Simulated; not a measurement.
# Cu: candidate structures, part 2 of 3

2 trial structures of Cu are relaxed, then compared.

DFT PBE, scalar-relativistic, plane waves, PAW. The steps go on from the part before.

### Step 4. Full relaxation (candidate A)


input.yaml reads:

```yaml
crystal:
  lattice:
    - [-1.4415292928, 1.4415292928, 1.4415292928]
    - [1.4415292928, -1.4415292928, 1.4415292928]
    - [1.4415292928, 1.4415292928, -1.4415292928]
  atoms:
    - { symbol: Cu, position: [0.0, 0.0, 0.0] }
basis:
  ecutwfc: 420
kpoints:
  mp_grid: { grid: [26, 26, 26] }
hamiltonian:
  xc: pbe
scf:
  occupations: { method: gaussian, width: 0.1 }
output:
  forces: true
  stress: true
  eigenvalues: true
relax:
  adjacent_minimum: "off"
  f_tol: 0.01
  max_steps: 80
  cell: { stress_tol: 0.05 }
```

Log:

```text
Warning: RAYON_NUM_THREADS=1 ignored (pool sized by the plan → 1); use --threads N
Engine: dft, x86_64-unknown-linux-gnu
Pseudopotentials: kind: paw
Pseudopotential: Cu, paw, valence charge 19, recommended cutoff 420 eV (normal), Cu.paw
Functional definition: PBE
  parameter kappa = 0.804
  parameter beta = 0.06672455060314922
  exchange = pbe_x(kappa = kappa, mu = beta*pi^2/3)
  correlation = pbe_c(beta = beta)
Crystal: 1 atoms, lattice volume = 11.982 Å³
Basis set: ecut = 420 eV, 225 PW (Γ), exchange–correlation on 36×36×36 points (8 copies of the dense FFT grid, shifted against one another)
Bands: 14, of which v1, the nominal top of the filled ones, is band 10 counted from 1 (9 counted from 0)
Symmetry: 48 space group operations
Space group: Im-3m (ITA 229), of the structure as read, at distance tolerance 2.3e-5 Å
k-points: 511 of 17576
Non-local potential: Cu, projectors of the file, l = 0: 3, l = 1: 2, l = 2: 3, l = 3: 1
PAW form: soft (Blöchl's): semilocal exchange-correlation on the pseudo side does not see the compensation charge
PAW one-centre angular grid: Cu, 590 points (default); XC on 64 Gauss nodes
Initial density: superposition of atomic densities (neutral atoms: chi_scale 0, normalization atom), corrected by the library's trained network
Initial wavefunctions: pseudopotential atomic-orbital guess
Functional: x = pbe(κ = 0.804, μ = 0.2195149727645171), c = pbe(β = 0.06672455060314922)
SCF iter   1: F=—  HF=-6625.137722 eV  |F-HF|=—  |Δ(HF+E_count)|=         —  Δρ=9.11e-4  dr2=2.31e-5  ethr=1.77e-3  ⟨swp⟩=5.4  Hψ=35764  notcnv=0
preconditioner: auto → none  [metal: Δε(μ)=0.007 eV  Ē_g=17.058 eV  σ=0.100 eV  W_gap=0.04  n_scr=0 (ndim 8)  ℏωp=35.6 eV  f_vac=0.000  D(μ)=0.48/eV (n_scr^D=0)]
SCF iter   2: F=—  HF=-6625.137841 eV  |F-HF|=—  |Δ(HF+E_count)|=   1.20e-4  Δρ=4.06e-4  dr2=3.44e-6  ethr=1.22e-7  ⟨swp⟩=2.9  Hψ=17497  notcnv=0
SCF iter   3: F=—  HF=-6625.137854 eV  |F-HF|=—  |Δ(HF+E_count)|=   1.22e-5  Δρ=2.06e-4  dr2=9.07e-7  ethr=1.81e-8  ⟨swp⟩=2.0  Hψ=9741  notcnv=0
iter 4 did not close the SCF: its close was put off for the readings that it lacked (scf_convergence_deferred on its scf_iter line)
SCF iter   4: F=-6625.137857 eV  HF=-6625.137857 eV  |F-HF|=3.48e-9  |Δ(HF+E_count)|=   3.76e-6  Δρ=1.03e-5  dr2=4.17e-9  ethr=4.78e-9  ⟨swp⟩=2.0  Hψ=9755  notcnv=0
iter 5 did not close the SCF: its close was put off for the readings that it lacked (scf_convergence_deferred on its scf_iter line)
SCF iter   5: F=-6625.137857 eV  HF=-6625.137857 eV  |F-HF|=6.82e-11  |Δ(HF+E_count)|=   3.71e-9  Δρ=1.69e-6  dr2=7.62e-11  ethr=2.19e-11  ⟨swp⟩=1.7  Hψ=7648  notcnv=0
SCF iter   6: F=-6625.137857 eV  HF=-6625.137857 eV  |F-HF|=9.09e-13  |Δ(HF+E_count)|=  1.19e-10  Δρ=5.18e-8  dr2=9.37e-14  ethr=1.00e-12  ⟨swp⟩=2.0  Hψ=23856  notcnv=0
SCF 1 converged in 6 iterations: F = -6625.137857 eV  dr2 = 9.37e-14
relax step   1: F+E_penalty+E_count = -6625.13785732 eV  Δ(F+E_penalty+E_count) = +0.000e0 eV  max|allowed force component| = 0.000e0 eV/Å  Δτ_max = 0.0000 Å  P = +0.220 GPa  Ω = 11.982 Å³  (6 SCF iters, dr2 threshold 1.00e-7 eV, accepted)
Crystal: 1 atoms, lattice volume = 11.992 Å³
Initial density: handed on by an earlier stage of this run
Initial wavefunctions: those handed on with the density
iter 1 solved again at ethr=3.64e-8 eV; its pass at ethr=3.10e-3 eV (dr2=6.92e-6 eV) is discarded
SCF iter   1: F=—  HF=-6625.137862 eV  |F-HF|=—  |Δ(HF+E_count)|=         —  Δρ=3.03e-4  dr2=7.10e-6  ethr=3.64e-8  ⟨swp⟩=1.7  Hψ=41735  notcnv=0
preconditioner: auto → none  [metal: Δε(μ)=0.007 eV  Ē_g=17.052 eV  σ=0.100 eV  W_gap=0.04  n_scr=0 (ndim 8)  ℏωp=35.6 eV  f_vac=0.000  D(μ)=0.48/eV (n_scr^D=0)]
SCF iter   2: F=—  HF=-6625.137860 eV  |F-HF|=—  |Δ(HF+E_count)|=   2.55e-6  Δρ=2.34e-5  dr2=4.50e-8  ethr=3.64e-8  ⟨swp⟩=2.1  Hψ=9765  notcnv=0
iter 3 did not close the SCF: its close was put off for the readings that it lacked (scf_convergence_deferred on its scf_iter line)
SCF iter   3: F=-6625.137860 eV  HF=-6625.137860 eV  |F-HF|=1.70e-8  |Δ(HF+E_count)|=   5.48e-8  Δρ=1.62e-5  dr2=2.70e-8  ethr=2.37e-10  ⟨swp⟩=2.6  Hψ=11531  notcnv=0
iter 4 did not close the SCF: its close was put off for the readings that it lacked (scf_convergence_deferred on its scf_iter line)
SCF iter   4: F=-6625.137860 eV  HF=-6625.137860 eV  |F-HF|=2.11e-10  |Δ(HF+E_count)|=   7.19e-9  Δρ=1.78e-6  dr2=1.04e-10  ethr=1.42e-10  ⟨swp⟩=2.1  Hψ=10003  notcnv=0
iter 5 did not close the SCF: its close was put off for the readings that it lacked (scf_convergence_deferred on its scf_iter line)
SCF iter   5: F=-6625.137860 eV  HF=-6625.137860 eV  |F-HF|=0.00e0  |Δ(HF+E_count)|=  3.11e-10  Δρ=5.25e-8  dr2=2.59e-13  ethr=1.00e-12  ⟨swp⟩=2.0  Hψ=10347  notcnv=0
SCF iter   6: F=-6625.137860 eV  HF=-6625.137860 eV  |F-HF|=9.09e-13  |Δ(HF+E_count)|=    0.00e0  Δρ=8.32e-9  dr2=3.60e-15  ethr=1.00e-12  ⟨swp⟩=1.0  Hψ=16361  notcnv=0
SCF 2 converged in 6 iterations: F = -6625.137860 eV  dr2 = 3.60e-15
relax step   2: F+E_penalty+E_count = -6625.13785969 eV  Δ(F+E_penalty+E_count) = -2.366e-6 eV  max|allowed force component| = 0.000e0 eV/Å  Δτ_max = 0.0000 Å  P = +0.109 GPa  Ω = 11.992 Å³  energy of the carried Pulay correction = -7.537e-6 eV  (6 SCF iters, dr2 threshold 1.00e-7 eV, accepted)
Crystal: 1 atoms, lattice volume = 12.001 Å³
iter 1 solved again at ethr=3.51e-8 eV; its pass at ethr=3.10e-3 eV (dr2=6.66e-6 eV) is discarded
SCF iter   1: F=—  HF=-6625.137858 eV  |F-HF|=—  |Δ(HF+E_count)|=         —  Δρ=2.97e-4  dr2=6.83e-6  ethr=3.51e-8  ⟨swp⟩=1.7  Hψ=41733  notcnv=0
preconditioner: auto → none  [metal: Δε(μ)=0.007 eV  Ē_g=17.043 eV  σ=0.100 eV  W_gap=0.04  n_scr=0 (ndim 8)  ℏωp=35.6 eV  f_vac=0.000  D(μ)=0.48/eV (n_scr^D=0)]
SCF iter   2: F=—  HF=-6625.137856 eV  |F-HF|=—  |Δ(HF+E_count)|=   2.51e-6  Δρ=2.29e-5  dr2=4.34e-8  ethr=3.51e-8  ⟨swp⟩=2.1  Hψ=9752  notcnv=0
iter 3 did not close the SCF: its close was put off for the readings that it lacked (scf_convergence_deferred on its scf_iter line)
SCF iter   3: F=-6625.137856 eV  HF=-6625.137856 eV  |F-HF|=1.63e-8  |Δ(HF+E_count)|=   5.27e-8  Δρ=1.59e-5  dr2=2.60e-8  ethr=2.28e-10  ⟨swp⟩=2.6  Hψ=11504  notcnv=0
iter 4 did not close the SCF: its close was put off for the readings that it lacked (scf_convergence_deferred on its scf_iter line)
SCF iter   4: F=-6625.137856 eV  HF=-6625.137856 eV  |F-HF|=1.99e-10  |Δ(HF+E_count)|=   6.92e-9  Δρ=1.74e-6  dr2=9.91e-11  ethr=1.37e-10  ⟨swp⟩=2.1  Hψ=10002  notcnv=0
iter 5 did not close the SCF: its close was put off for the readings that it lacked (scf_convergence_deferred on its scf_iter line)
SCF iter   5: F=-6625.137856 eV  HF=-6625.137856 eV  |F-HF|=0.00e0  |Δ(HF+E_count)|=  2.85e-10  Δρ=5.15e-8  dr2=2.45e-13  ethr=1.00e-12  ⟨swp⟩=2.0  Hψ=10248  notcnv=0
SCF iter   6: F=-6625.137856 eV  HF=-6625.137856 eV  |F-HF|=2.73e-12  |Δ(HF+E_count)|=    0.00e0  Δρ=8.36e-9  dr2=3.53e-15  ethr=1.00e-12  ⟨swp⟩=1.0  Hψ=16383  notcnv=0
SCF 3 converged in 6 iterations: F = -6625.137856 eV  dr2 = 3.53e-15
relax step   3: F+E_penalty+E_count = -6625.13785553 eV  Δ(F+E_penalty+E_count) = +4.164e-6 eV  max|allowed force component| = 0.000e0 eV/Å  Δτ_max = 0.0000 Å  P = +0.000 GPa  Ω = 12.001 Å³  energy of the carried Pulay correction = -1.493e-5 eV  (6 SCF iters, dr2 threshold 2.97e-8 eV, accepted)
Initial wavefunctions: pseudopotential atomic-orbital guess (no wavefunctions were taken with the density)
iter 1 solved again at ethr=1.70e-10 eV; its pass at ethr=3.10e-3 eV (dr2=3.24e-8 eV) is discarded
SCF iter   1: F=—  HF=-6625.137872 eV  |F-HF|=—  |Δ(HF+E_count)|=         —  Δρ=4.48e-6  dr2=3.49e-10  ethr=1.70e-10  ⟨swp⟩=4.1  Hψ=62094  notcnv=0
preconditioner: auto → none  [metal: Δε(μ)=0.007 eV  Ē_g=17.041 eV  σ=0.100 eV  W_gap=0.04  n_scr=0 (ndim 8)  ℏωp=35.6 eV  f_vac=0.000  D(μ)=0.48/eV (n_scr^D=0)]
SCF iter   2: F=—  HF=-6625.137871 eV  |F-HF|=—  |Δ(HF+E_count)|=   1.10e-6  Δρ=2.62e-6  dr2=2.94e-10  ethr=1.84e-12  ⟨swp⟩=2.0  Hψ=11728  notcnv=0
SCF iter   3: F=—  HF=-6625.137871 eV  |F-HF|=—  |Δ(HF+E_count)|=  1.56e-10  Δρ=8.68e-7  dr2=3.61e-11  ethr=1.55e-12  ⟨swp⟩=1.6  Hψ=7605  notcnv=0
iter 4 did not close the SCF: its close was put off for the readings that it lacked (scf_convergence_deferred on its scf_iter line)
SCF iter   4: F=-6625.137871 eV  HF=-6625.137871 eV  |F-HF|=9.09e-13  |Δ(HF+E_count)|=  4.55e-12  Δρ=1.46e-7  dr2=5.20e-13  ethr=1.00e-12  ⟨swp⟩=1.0  Hψ=7189  notcnv=0
iter 5 did not close the SCF: its close was put off for the readings that it lacked (scf_convergence_deferred on its scf_iter line)
SCF iter   5: F=-6625.137871 eV  HF=-6625.137871 eV  |F-HF|=9.09e-13  |Δ(HF+E_count)|=    0.00e0  Δρ=3.72e-8  dr2=1.05e-13  ethr=1.00e-12  ⟨swp⟩=1.0  Hψ=7154  notcnv=0
iter 6 did not close the SCF: its close was put off for the readings that it lacked (scf_convergence_deferred on its scf_iter line)
SCF iter   6: F=-6625.137871 eV  HF=-6625.137871 eV  |F-HF|=1.82e-12  |Δ(HF+E_count)|=  9.09e-13  Δρ=3.02e-9  dr2=6.78e-16  ethr=1.00e-12  ⟨swp⟩=1.0  Hψ=7154  notcnv=0
iter 7 did not close the SCF: its close was put off for the readings that it lacked (scf_convergence_deferred on its scf_iter line)
SCF iter   7: F=-6625.137871 eV  HF=-6625.137871 eV  |F-HF|=9.09e-13  |Δ(HF+E_count)|=  1.82e-12  Δρ=5.20e-10  dr2=2.20e-17  ethr=1.00e-12  ⟨swp⟩=1.0  Hψ=7154  notcnv=0
SCF iter   8: F=-6625.137871 eV  HF=-6625.137871 eV  |F-HF|=0.00e0  |Δ(HF+E_count)|=  2.73e-12  Δρ=2.42e-11  dr2=5.31e-20  ethr=1.00e-12  ⟨swp⟩=1.5  Hψ=17074  notcnv=0
SCF 4 converged in 8 iterations: F = -6625.137871 eV  dr2 = 5.31e-20
relax step   4: F+E_penalty+E_count = -6625.13787119 eV  Δ(F+E_penalty+E_count) = -1.566e-5 eV  max|allowed force component| = 0.000e0 eV/Å  Δτ_max = 0.0000 Å  P = -0.001 GPa  Ω = 12.001 Å³  stress off target by 1.49e-3 GPa  SCF on the basis re-selected at this cell (its energy is not comparable with the rows above)  (8 SCF iters)
basis re-selected at this cell: Δ(F+E_penalty+E_count) = -1.566e-5 eV, ΔP = -0.002 GPa vs the last step (what re-selecting the basis moved, of the pressure what is left beyond the Pulay correction that the steps carried, after the strain that the cell walked since its last selection, with what the two solves' SCF thresholds leave and, on support functions, any second-order correction that the steps lacked; it is no measure of the basis error at this ecutwfc). This SCF's stress stands 1.49e-3 GPa from its target on what of the cell is left free (relax.cell.stress_tol is 5.00e-2 GPa) and its largest allowed force component is 0.00e0 eV/Å (relax.f_tol is 1.00e-2 eV/Å): within both
SCF converged after 8 iterations
Free energy (F): -6625.137871 eV
Harris-Foulkes:  -6625.137871 eV  (|F-HF|=0.00e0)
Internal energy: -6625.135465 eV  (E = F + TS)
E sigma→0 (E₀):  -6625.136668 eV
Entropy (-TS):   -0.002406 eV (-2.406 meV/atom)
Fermi energy:    16.434974 eV
--- Per-component energies (eV) ---
  E_band       = -365.056268
  E_kinetic    = 299.754828
  E_local      = -4079.443049  (includes V_loc(G=0)·N_el)
  E_nonlocal   = 390.095913
  E_hartree    = 1796.116633
  E_xc         = -89.431730
  E_vxc        = -115.401418  (∫ρ·V_xc dr)
  E_paw        = -1663.125206  (= ΣΔE_a)
  E_vpaw       = -452.296117  (= ΣTr[D̂ρ^β])
  E_aug_tail   = 0.000310  (compensation charges beyond the density's cutoff)
  E_ewald      = -3279.103163
  E_smearing   = -0.002406  (= −TS)
  E_closure    = -0.000000  (closes the sum)
  Σ components = -6625.137871   (vs F -6625.137871, Δ=0.00e0)
--- Forces (eV/Å), atoms counted from 1 ---
  atom   1  Cu    -0.00000000     0.00000000     0.00000000
  max |Σ_I F_I| component: 1.64e-31 eV/Å
--- Stress (GPa, compression-positive) ---
       -0.001487       0.000000       0.000000
        0.000000      -0.001487       0.000000
        0.000000       0.000000      -0.001487
  P = ⅓ Tr σ = -0.0015 GPa (-0.015 kbar)
--- Band table (eV; the first three rows and the last of 511) ---
  k-point 0: bands = ["-96.1151", "-53.4287", "-53.4287", "-53.4287", "7.1433", "13.3937", "13.3937", "13.3937", "14.3940", "14.3940", "41.3461", "41.3461", "41.3461", "44.1860"]
  k-point 1: bands = ["-96.1149", "-53.4303", "-53.4293", "-53.4287", "7.1999", "13.3832", "13.3935", "13.4154", "14.3833", "14.3948", "40.6218", "41.1796", "41.1847", "43.3791"]
  k-point 2: bands = ["-96.1143", "-53.4348", "-53.4309", "-53.4287", "7.3688", "13.3521", "13.3914", "13.4797", "14.3542", "14.3973", "38.9224", "40.6020", "40.7724", "42.1348"]
  k-point 510: bands = ["-96.0899", "-53.5084", "-53.5084", "-53.5084", "11.8930", "11.8930", "14.9477", "14.9477", "14.9477", "24.5000", "24.5000", "24.5000", "29.9094", "29.9094"]
--- Relaxed structure (3 steps of the walk, 3 accepted, 1 SCFs on fresh bases) ---
  F+E_penalty+E_count = -6625.13787119 eV   max|allowed force component| = 0.000e0 eV/Å   (the final SCF, on the basis selected at the relaxed cell)
  cell:  # Å, volume = 12.0011 Å³
    - [-1.4422941629164412, 1.4422941629164412, 1.4422941629164412]
    - [1.4422941629164412, -1.4422941629164412, 1.4422941629164412]
    - [1.4422941629164412, 1.4422941629164412, -1.4422941629164412]
  atoms:
    - { symbol: Cu, position: [0.0, 0.0, 0.0] }
```

Run time: 13 s. Hardware: 1 thread of an x86-64 CPU, shared host; peak memory 0.43 GiB.

Relaxation path:

| step | E - E(step 1) (eV/cell) | largest force component (eV/Å) | pressure (GPa) | volume (Å³) |
| --- | --- | --- | --- | --- |
| 1 | 0.0000 | 0.0000 | 0.22 | 11.98 |
| 2 | 0.0000 | 0.0000 | 0.11 | 11.99 |
| 3 | 0.0000 | 0.0000 | 0.00 | 12.00 |
| 4 | 0.0000 | 0.0000 | 0.00 | 12.00 |

Step 1 is the start. Step 4 repeats the geometry before it on a plane-wave basis chosen anew for that cell, so its energy need not be comparable with the rows above.

Lengths and angles in the start's conventional setting:

|  | before | after | change |
| --- | --- | --- | --- |
| a (Å) | 2.883 | 2.885 | +0.1 % |
| b (Å) | 2.883 | 2.885 | +0.1 % |
| c (Å) | 2.883 | 2.885 | +0.1 % |
| volume (Å³/atom) | 11.98 | 12.00 | +0.2 % |
| shortest distance (Å) | 2.497 | 2.498 | +0.1 % |
| space group (0.01 Å) | Im-3m | Im-3m | same |

The run keeps the 48 symmetry operations of the start, so it could not have lowered the symmetry.

### Step 5. Candidate B: alpha-mercury type (R-3m, No. 166)

The structure is trigonal, space group R-3m (No. 166). Conventional cell: a = 2.701 Å, b = 2.701 Å, c = 5.231 Å, α = 90.00°, β = 90.00°, γ = 120.00°. Cu (site symmetry -3m) is surrounded by 6 Cu at 2.34 Å.

```xyz
1
Lattice="1.3503 0.7796 1.7436 -1.3503 0.7796 1.7436 0.0000 -1.5592 1.7436" Properties=species:S:1:pos:R:3 pbc="T T T"
Cu    0.0000    0.0000    0.0000
```

### Step 6. A first look at the start (candidate B)

input.yaml reads:

```yaml
crystal:
  lattice:
    - [1.3502658224, 0.7795763361, 1.7436376031]
    - [-1.3502658224, 0.7795763361, 1.7436376031]
    - [0.0, -1.5591526721, 1.7436376031]
  atoms:
    - { symbol: Cu, position: [0.0, 0.0, 0.0] }
basis:
  ecutwfc: 420
kpoints:
  mp_grid: { grid: [9, 9, 9] }
hamiltonian:
  xc: pbe
scf:
  occupations: { method: gaussian, width: 0.1 }
  lower_state_search: "off"
output:
  forces: true
  stress: true
  eigenvalues: true
```

Log (excerpt; [...] marks lines left out):

```text
[...]
SCF converged after 6 iterations
Free energy (F): -6624.906460 eV
[...]
E sigma→0 (E₀):  -6624.905582 eV
Entropy (-TS):   -0.001757 eV (-1.757 meV/atom)
Fermi energy:    18.247550 eV
[...]
--- Forces (eV/Å), atoms counted from 1 ---
  atom   1  Cu     0.00000000     0.00000000     0.00000000
[...]
--- Stress (GPa, compression-positive) ---
       11.076221      -0.000000       0.000000
        0.000000      11.076221       0.000000
        0.000000       0.000000      47.854731
  P = ⅓ Tr σ = 23.3357 GPa (233.357 kbar)
--- Band table (eV; the first three rows and the last of 85) ---
  k-point 0: bands = ["-94.4364", "-51.7165", "-51.7117", "-51.7117", "8.3919", "14.3449", "14.3449", "16.0195", "16.2820", "16.2820", "39.6533", "41.2332", "41.2332", "44.3831"]
[...]
```

Run time: 0.75 s. Hardware: 1 thread of an x86-64 CPU, shared host; peak memory 0.31 GiB.

From the probe: pressure 23.3 GPa, largest force 0.00 eV/Å, gap on this mesh none (metal). Stress or forces are large, so a loose relaxation on a coarse mesh comes first.

(Part 2 of 3 ends here.)
